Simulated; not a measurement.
# Cr2N3: the cost of one run

Method: DFT PBE, scalar-relativistic, plane waves, PAW.

5 further runs of the same task are left out: 1 that didn't finish, 4 set aside as unsound or not needed.

## Step 1: Starting point

It takes space group Cm (No. 8, monoclinic). The conventional cell has a = 5.021 Å, b = 8.642 Å, c = 5.366 Å, α = 90.00°, β = 108.35°, γ = 90.00°. Around W (site symmetry 1) lie 6 N at 2.10 to 2.13 Å. W (site symmetry m) is surrounded by 6 N at 2.07 to 2.10 Å. W (site symmetry m) has 6 N at 1.99 to 2.12 Å as nearest neighbours. N (site symmetry m) is surrounded by 4 W at 1.99 to 2.11 Å. Around N (site symmetry 1) lie 4 W at 2.02 to 2.13 Å. N (site symmetry 1) is surrounded by 4 W at 2.09 to 2.11 Å. N (site symmetry m) has 4 W at 2.10 to 2.12 Å as nearest neighbours.

As a file:

```xyz
10
Lattice="2.5106 -4.3208 0.0004 2.5106 4.3208 0.0004 -1.6898 0.0000 5.0926" Properties=species:S:1:pos:R:3 pbc="T T T"
W     1.6808    2.8652    0.0440
W    -0.0418    0.0000    5.0117
W     1.6808   -2.8652    0.0440
W     1.6699    0.0000    2.6632
N     3.2871    0.0000    3.8212
N     0.8518    1.4442    3.8083
N     0.8518   -1.4442    3.8083
N     2.4760    1.3647    1.2737
N     0.0583    0.0000    1.2845
N     2.4760   -1.3647    1.2737
```

It goes back to an entry of the Materials Project, which need not be the stable form.

This cell was relaxed beforehand with the same method: volume 11.05 Å³/atom, gap on the mesh none (metal).

## Step 2: The substitution W → Cr

The start of Cr2N3: fractional positions of relaxed W2N3, cell scaled by 0.944, a guess from tabulated radii. Atoms that may carry a moment start with parallel spins.

## Step 3: Probe: one point at the start (Cr2N3)

Input file input.yaml:

```yaml
crystal:
  lattice:
    - [2.3700193286, -4.0789265319, 0.0004230222]
    - [2.3700193286, 4.0789265319, 0.0004230222]
    - [-1.5951669654, 0.0, 4.8074498198]
  atoms:
    - { symbol: Cr, position: [0.0060752735, 0.669190663, 0.0085857412], spin: 3.0 }
    - { symbol: Cr, position: [0.3228512492, 0.3228512492, 0.9840625861], spin: 3.0 }
    - { symbol: Cr, position: [0.669190663, 0.0060752735, 0.0085857412], spin: 3.0 }
    - { symbol: Cr, position: [0.5085396866, 0.5085396866, 0.5228739684], spin: 3.0 }
    - { symbol: "N", position: [0.9071077912, 0.9071077912, 0.7501969701] }
    - { symbol: "N", position: [0.2541682611, 0.5884019814, 0.7477420177] }
    - { symbol: "N", position: [0.5884019814, 0.2541682611, 0.7477420177] }
    - { symbol: "N", position: [0.4193325445, 0.7351809864, 0.2500026592] }
    - { symbol: "N", position: [0.0964885629, 0.0964885629, 0.2522056193] }
    - { symbol: "N", position: [0.7351809864, 0.4193325445, 0.2500026592] }
basis:
  ecutwfc: 420
kpoints:
  mp_grid: { grid: [4, 4, 4] }
hamiltonian:
  xc: pbe
scf:
  occupations: { method: gaussian, width: 0.1 }
  lower_state_search: "off"
output:
  forces: true
  stress: true
  eigenvalues: true
  populations: true
magnetization:
  spin_polarized: true
```

Started as:

```console
$ dft run input.yaml --threads 2 --pin off --max-ram 5120MiB --backend cpu --events-out ev --progress --plain --runs-dir out
```

What time and memory should one allow on 2 threads of Intel Xeon Platinum 8259CL at 2.50GHz (Skylake/Cascade Lake), shared host?

About 38 s, with a peak of 0.52 GiB.
